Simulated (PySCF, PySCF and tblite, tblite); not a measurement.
# C4H5BF3+: a path driven as rotation about a bond, and NMR exchange, part 2 of 2

PySCF and tblite. Atoms count from 0. Earlier steps stand in the parts before.

### Step 7. Shieldings, saddle of leg 1: PBE0/pcSseg-1 in cyclohexane

Job settings and geometry (Å):

```
{"job": {"kind": "nmr", "xc": "PBE0", "basis": "pcSseg-1", "solvent": "cyclohexane", "pop": false}, "charge": 1, "multiplicity": 1}
C     -1.616843     0.186947     1.377833
C     -1.418459     0.231820     0.078443
F     -2.192167     0.960074    -0.757285
C     -0.403615    -0.455721    -0.745629
C      0.839406     0.092868    -1.058797
B      1.959001    -0.213041     0.165194
F      1.597785    -0.175261     1.395875
F      3.164184    -0.437712    -0.196110
H     -0.996674    -0.398401     2.030575
H     -2.428284     0.744875     1.815625
H     -0.697953    -1.416304    -1.170795
H      1.315308    -0.312239    -1.955519
H      0.878310     1.192096    -0.979411
```

The log of the run:

```text
coarse grid: 11792 points
cycle   1  E = -478.8532917816  dE =  1.397e+00  |g| = 8.186e-01  |ddm| = 3.179e+00
cycle   2  E = -478.6510918460  dE =  2.022e-01  |g| = 1.341e+00  |ddm| = 1.319e+00
cycle   3  E = -478.9827845940  dE = -3.317e-01  |g| = 9.270e-02  |ddm| = 8.285e-01
cycle   4  E = -478.9842534634  dE = -1.469e-03  |g| = 5.690e-02  |ddm| = 1.103e-01
cycle   5  E = -478.9849784296  dE = -7.250e-04  |g| = 1.552e-02  |ddm| = 4.344e-02
cycle   6  E = -478.9850227730  dE = -4.434e-05  |g| = 3.348e-03  |ddm| = 1.094e-02
cycle   7  E = -478.9850250702  dE = -2.297e-06  |g| = 1.311e-03  |ddm| = 3.103e-03
final grid: 117712 points
cycle   8  E = -479.0493512702  dE = -7.669e-05  |g| = 7.145e-03  |ddm| = 2.423e-02
cycle   9  E = -479.0493432503  dE =  8.020e-06  |g| = 1.018e-02  |ddm| = 1.185e-02
cycle  10  E = -479.0493626528  dE = -1.940e-05  |g| = 1.377e-03  |ddm| = 7.102e-03
cycle  11  E = -479.0493629890  dE = -3.362e-07  |g| = 2.429e-04  |ddm| = 1.141e-03
cycle  12  E = -479.0493629980  dE = -9.039e-09  |g| = 1.401e-04  |ddm| = 2.603e-04
cycle  13  E = -479.0493630024  dE = -4.399e-09  |g| = 3.063e-05  |ddm| = 1.141e-04
cycle  14  E = -479.0493630027  dE = -2.743e-10  |g| = 9.621e-06  |ddm| = 3.133e-05
converged SCF energy = -479.0493630027

GIAO shielding tensors (ppm)
atom      isotropic    diamagn.    paramagn.     s11        s22        s33       span
  0 C       77.621     259.149    -181.528    -14.840     69.191    178.513    193.353
  1 C       31.051     253.551    -222.500    -72.867     75.399     90.620    163.487
  2 F      230.808     472.570    -241.763     54.948    284.050    353.424    298.477
  3 C     -121.733     260.000    -381.733   -315.336   -202.856    152.993    468.328
  4 C      101.778     260.691    -158.913     23.526    111.592    170.216    146.690
  5 B       84.542     195.379    -110.838     69.821     77.397    106.406     36.585
  6 F      217.271     469.984    -252.713     62.423    263.572    325.818    263.396
  7 F      219.185     462.576    -243.391     68.787    287.359    301.408    232.622
  8 H       26.097      31.541      -5.444     23.766     25.526     28.999      5.233
  9 H       25.134      27.268      -2.134     22.768     23.910     28.724      5.956
 10 H       19.350      28.940      -9.590     11.008     21.326     25.717     14.708
 11 H       25.026      28.221      -3.195     22.630     24.901     27.547      4.916
 12 H       25.295      29.753      -4.458     21.818     25.468     28.598      6.780
```

Run time: 16 s. Hardware: 1 thread of AMD EPYC 9R14, shared host; peak memory 0.85 GiB.

This run: HOMO -10.71 eV, LUMO -7.56 eV.

The fields below are evaluated on a grid from the run's orbitals.

Frontier orbitals at PBE0/pcSseg-1, with the share of their density that lies nearest to each atom:

```
orbital  energy (eV)                          lies on
   HOMO       -10.71  C0, C1 about 36 % each; F2 14 %
   LUMO        -7.56        C3 55 %; B5 10 %; H10 9 %
```

ELF in a plane through or near 7 of the atoms.

Values, 10 rows by 14 columns:
```
0.00 0.00 0.00 0.00 0.00 0.00 0.00 0.00 0.00 0.00 0.00 0.00 0.00 0.00
0.00 0.00 0.00 0.00 0.00 0.02 0.01 0.00 0.00 0.00 0.00 0.00 0.00 0.00
0.00 0.00 0.01 0.10 0.03 0.78 0.76 0.10 0.11 0.43 0.01 0.00 0.00 0.00
0.00 0.00 0.29 0.83 0.26 0.81 0.74 0.18 0.86 0.95 0.29 0.39 0.01 0.00
0.00 0.01 0.46 0.84 0.49 0.15 0.17 0.02 0.48 0.36 0.94 0.97 0.14 0.00
0.00 0.00 0.09 0.17 0.20 0.73 0.74 0.66 0.23 0.75 0.30 0.23 0.00 0.00
0.00 0.00 0.00 0.43 1.00 0.87 0.84 0.38 0.35 0.58 0.21 0.00 0.00 0.00
0.00 0.00 0.00 0.05 0.95 0.51 0.17 0.05 0.28 0.70 0.37 0.00 0.00 0.00
0.00 0.00 0.00 0.00 0.00 0.01 0.01 0.00 0.01 0.07 0.01 0.00 0.00 0.00
0.00 0.00 0.00 0.00 0.00 0.00 0.00 0.00 0.00 0.00 0.00 0.00 0.00 0.00
```
The map spans 11.3 Å across and 9.0 Å up, centred on the molecule. Atoms in the plane (x, y in Å): C0 (2.0, 0.7), C1 (1.4, -0.5), C4 (-1.2, -0.7), B5 (-1.8, 0.9), F6 (-1.0, 1.9), F7 (-3.0, 1.0), H11 (-2.0, -1.3).

On the surface of density 0.002 e/bohr³ the electrostatic potential runs from 2.91 V near F2 to 7.57 V near B5.

### Step 8. Shieldings, end: PBE0/pcSseg-1 in cyclohexane

Job settings and geometry (Å):

```
{"job": {"kind": "nmr", "xc": "PBE0", "basis": "pcSseg-1", "solvent": "cyclohexane", "pop": false}, "charge": 1, "multiplicity": 1}
C     -1.482448     0.909150     1.165071
C     -1.468401     0.146556     0.042911
F     -2.562037    -0.543190    -0.263457
C     -0.401589    -0.033512    -0.871619
C      0.905689     0.519929    -0.797575
B      1.853554    -0.481477     0.134900
F      1.504180    -0.678477     1.362311
F      2.917137    -1.004808    -0.352161
H     -0.640245     1.503474     1.474724
H     -2.367230     0.927616     1.786839
H     -0.627330    -0.712387    -1.693002
H      1.398609     0.563567    -1.770193
H      0.967770     1.466541    -0.252302
```

The log of the run:

```text
coarse grid: 11792 points
cycle   1  E = -478.9198943657  dE =  1.350e+00  |g| = 7.554e-01  |ddm| = 3.211e+00
cycle   2  E = -478.8002504153  dE =  1.196e-01  |g| = 1.158e+00  |ddm| = 1.135e+00
cycle   3  E = -479.0190928566  dE = -2.188e-01  |g| = 1.003e-01  |ddm| = 7.024e-01
cycle   4  E = -479.0204223767  dE = -1.330e-03  |g| = 6.934e-02  |ddm| = 1.224e-01
cycle   5  E = -479.0217540657  dE = -1.332e-03  |g| = 1.570e-02  |ddm| = 5.964e-02
cycle   6  E = -479.0218044378  dE = -5.037e-05  |g| = 4.577e-03  |ddm| = 1.383e-02
cycle   7  E = -479.0218083618  dE = -3.924e-06  |g| = 7.214e-04  |ddm| = 3.856e-03
final grid: 117712 points
cycle   8  E = -479.0859674925  dE = -7.746e-05  |g| = 6.590e-03  |ddm| = 2.646e-02
cycle   9  E = -479.0859639962  dE =  3.496e-06  |g| = 8.385e-03  |ddm| = 1.045e-02
cycle  10  E = -479.0859772589  dE = -1.326e-05  |g| = 1.145e-03  |ddm| = 5.967e-03
cycle  11  E = -479.0859774602  dE = -2.013e-07  |g| = 2.076e-04  |ddm| = 9.011e-04
cycle  12  E = -479.0859774659  dE = -5.679e-09  |g| = 9.781e-05  |ddm| = 1.825e-04
cycle  13  E = -479.0859774680  dE = -2.118e-09  |g| = 4.188e-05  |ddm| = 9.944e-05
cycle  14  E = -479.0859774685  dE = -4.814e-10  |g| = 8.404e-06  |ddm| = 3.477e-05
converged SCF energy = -479.0859774685

GIAO shielding tensors (ppm)
atom      isotropic    diamagn.    paramagn.     s11        s22        s33       span
  0 C        8.437     258.796    -250.359    -98.023    -45.057    168.391    266.414
  1 C       11.486     252.711    -241.225    -83.440     35.590     82.307    165.747
  2 F      259.115     473.934    -214.819    170.902    285.054    321.389    150.486
  3 C      -52.799     259.537    -312.336   -184.926   -120.513    147.042    331.968
  4 C      134.069     259.147    -125.078     79.554    138.811    183.842    104.288
  5 B       80.656     195.515    -114.859     73.925     79.406     88.636     14.710
  6 F      230.269     470.212    -239.943     44.536    266.940    379.332    334.797
  7 F      224.914     463.412    -238.497     52.648    278.814    343.281    290.633
  8 H       22.814      31.337      -8.523     17.600     23.252     27.591      9.991
  9 H       22.873      26.334      -3.461     19.558     22.628     26.432      6.875
 10 H       21.330      29.799      -8.468     15.071     21.147     27.773     12.701
 11 H       26.682      28.208      -1.526     23.828     25.507     30.711      6.883
 12 H       27.001      31.081      -4.080     24.058     26.102     30.844      6.785
```

Run time: 12 s. Hardware: 1 thread of AMD EPYC 9R14, shared host; peak memory 0.85 GiB.

In short: HOMO -11.68 eV, LUMO -7.31 eV.

### Step 9. Kinetics and line shapes

Job settings and geometry (Å):

```
{"job": {"smiles": "C=C(F)[CH+]CB(F)F", "charge": 1, "mult": 1, "motion": "rotation", "what": "allyl or dienyl ion", "atoms": [1, 3], "drives": [{"terms": [["t", [0, 1, 3, 4], 0.25], ["t", [0, 1, 3, 10], 0.25], ["t", [2, 1, 3, 4], 0.25], ["t", [2, 1, 3, 10], 0.25]], "by": 180, "n": 12}], "study": "path", "level": {"kind": "nmr", "xc": "PBE0", "basis": "pcSseg-1", "solvent": "cyclohexane"}, "fields": [90, 200, 800], "first": 4, "seed": 894, "kind": "path"}, "charge": 1, "multiplicity": 1}
C     -2.199007     0.152964     1.137836
C     -1.132021     0.528643     0.391784
F     -0.818611     1.820579     0.304903
C     -0.294824    -0.352906    -0.331243
C      0.825687     0.089537    -1.080028
B      2.175366     0.336871    -0.143141
F      2.084384     0.437908     1.138967
F      3.307733     0.444745    -0.739637
H     -2.486701    -0.881057     1.233187
H     -2.790556     0.895308     1.655949
H     -0.523932    -1.410616    -0.267266
H      1.146001    -0.611160    -1.853323
H      0.702092     1.113004    -1.465716
```

The log of the run:

```text
stationary points (kcal/mol above the start)
  n  kind          group   xTB      DFT    lowest mode
  0  minimum      C1       0.00     0.00      24.9
  1  saddle       C1      21.15    28.26    -376.7
  2  minimum      C1       3.75     5.22      22.0

GFN2-xTB energies: T/K, barrier G, reaction G (kcal/mol), k forward, k back (1/s)
 150.00    20.17     3.78   1.28e-17   4.16e-12
 200.00    20.14     3.76   4.09e-10   5.29e-06
 250.00    20.11     3.74   1.36e-05     0.0255
 298.15    20.09     3.72     0.0117       6.26
 350.00    20.07     3.71       2.13        439
 400.00    20.06     3.69       91.2   9.43e+03
 500.00    20.06     3.65   1.78e+04   7.06e+05

PBE0/pcSseg-1 + D3(BJ), IEF-PCM cyclohexane energies: T/K, barrier G, reaction G (kcal/mol), k forward, k back (1/s)
 150.00    27.29     5.25   5.48e-28   2.43e-20
 200.00    27.26     5.23   6.84e-18   3.53e-12
 250.00    27.23     5.21   8.18e-12   2.92e-07
 298.15    27.21     5.19   7.07e-08   0.000451
 350.00    27.19     5.17   7.67e-05       0.13
 400.00    27.18     5.15     0.0118       7.71
 500.00    27.17     5.12       13.8   2.39e+03
```

Barriers by level (kcal/mol; entropies in cal/(mol K)). Zero-point and thermal terms come from xTB in every row. ΔG‡ leaves symmetry out; the rate counts one path; effective ΔG‡, where given, is the barrier that would give that rate by Eyring's equation alone:

```
                                      level    ΔE‡  with zero-point    ΔH‡  ΔS‡  ΔG‡ (298 K)  ΔE of reaction  k at 298 K (1/s)  effective ΔG‡
                                   GFN2-xTB  21.15            20.20  20.11  0.1        20.09            3.75             0.012          20.09
PBE0/pcSseg-1 + D3(BJ), IEF-PCM cyclohexane  28.26            27.32  27.23  0.1        27.21            5.22           7.1e-08          27.21
```

Sites that the driver pairs across this motion, and where their lines would merge (no couplings; faster rotations or exchange between molecules can average them sooner):

```
nucleus        sites: shielding (ppm)  proton frequency (MHz)  spread (Hz)  coalescence (K)  lines at 298 K
    19F    F2: 268.1; F2 (end): 259.1                     800         6786        not given               –
    19F    F6: 225.8; F6 (end): 230.3                     800         3340        not given               –
    19F    F7: 227.6; F7 (end): 224.9                     800         2043        not given               –
    13C        C0: 1.8; C0 (end): 8.4                     800         1326        not given               –
    13C    C4: 136.8; C4 (end): 134.1                     800          548        not given               –
    13C    C3: -54.4; C3 (end): -52.8                     800          313        not given               –
     1H    H8: 23.18; H8 (end): 22.81                     800          296        not given               –
     1H  H12: 26.64; H12 (end): 27.00                     800          285        not given               –
```

A dash: the driver gave no coalescence for this row (it judged the minor form too scarce).

Rows that set an atom against itself at the end compare its shielding in the two forms.

### Step 10. Nudged elastic band

Job settings and geometry (Å):

```
{"job": {"images": 3, "climb": false, "steps": 60, "xc": "GFN2-xTB", "basis": "xTB", "kind": "neb"}, "charge": 1, "multiplicity": 1}
C     -2.199007     0.152964     1.137836
C     -1.132021     0.528643     0.391784
F     -0.818611     1.820579     0.304903
C     -0.294824    -0.352906    -0.331243
C      0.825687     0.089537    -1.080028
B      2.175366     0.336871    -0.143141
F      2.084384     0.437908     1.138967
F      3.307733     0.444745    -0.739637
H     -2.486701    -0.881057     1.233187
H     -2.790556     0.895308     1.655949
H     -0.523932    -1.410616    -0.267266
H      1.146001    -0.611160    -1.853323
H      0.702092     1.113004    -1.465716
```

The log of the run:

```text
image   E - E0 / eV
  0       0.0000
  1       0.9079
  2       0.1628
```

This input is unsound on purpose: too few images.

The highest point is number 1, 20.9 kcal/mol above the first.

### Step 11. Results

The summary covers parts 1 to 2.

| quantity | value |
| --- | --- |
| barrier (PBE0/pcSseg-1 + D3(BJ), IEF-PCM cyclohexane) | ΔE‡ 28.3, ΔG‡(298 K) 27.2 kcal/mol |
| barrier (GFN2-xTB) | ΔE‡ 21.1 kcal/mol |
| rate at 298 K | 7.1e-08 s⁻¹ |
| end of the path | 5.2 kcal/mol from the start |

In words: The barrier is 28.3 kcal/mol at the DFT level (xTB: 21.1); with thermal terms and the count of paths the DFT value gives a rate of 7.1e-08 s⁻¹ at 298 K. An error of 1.4 kcal/mol changes that rate tenfold.
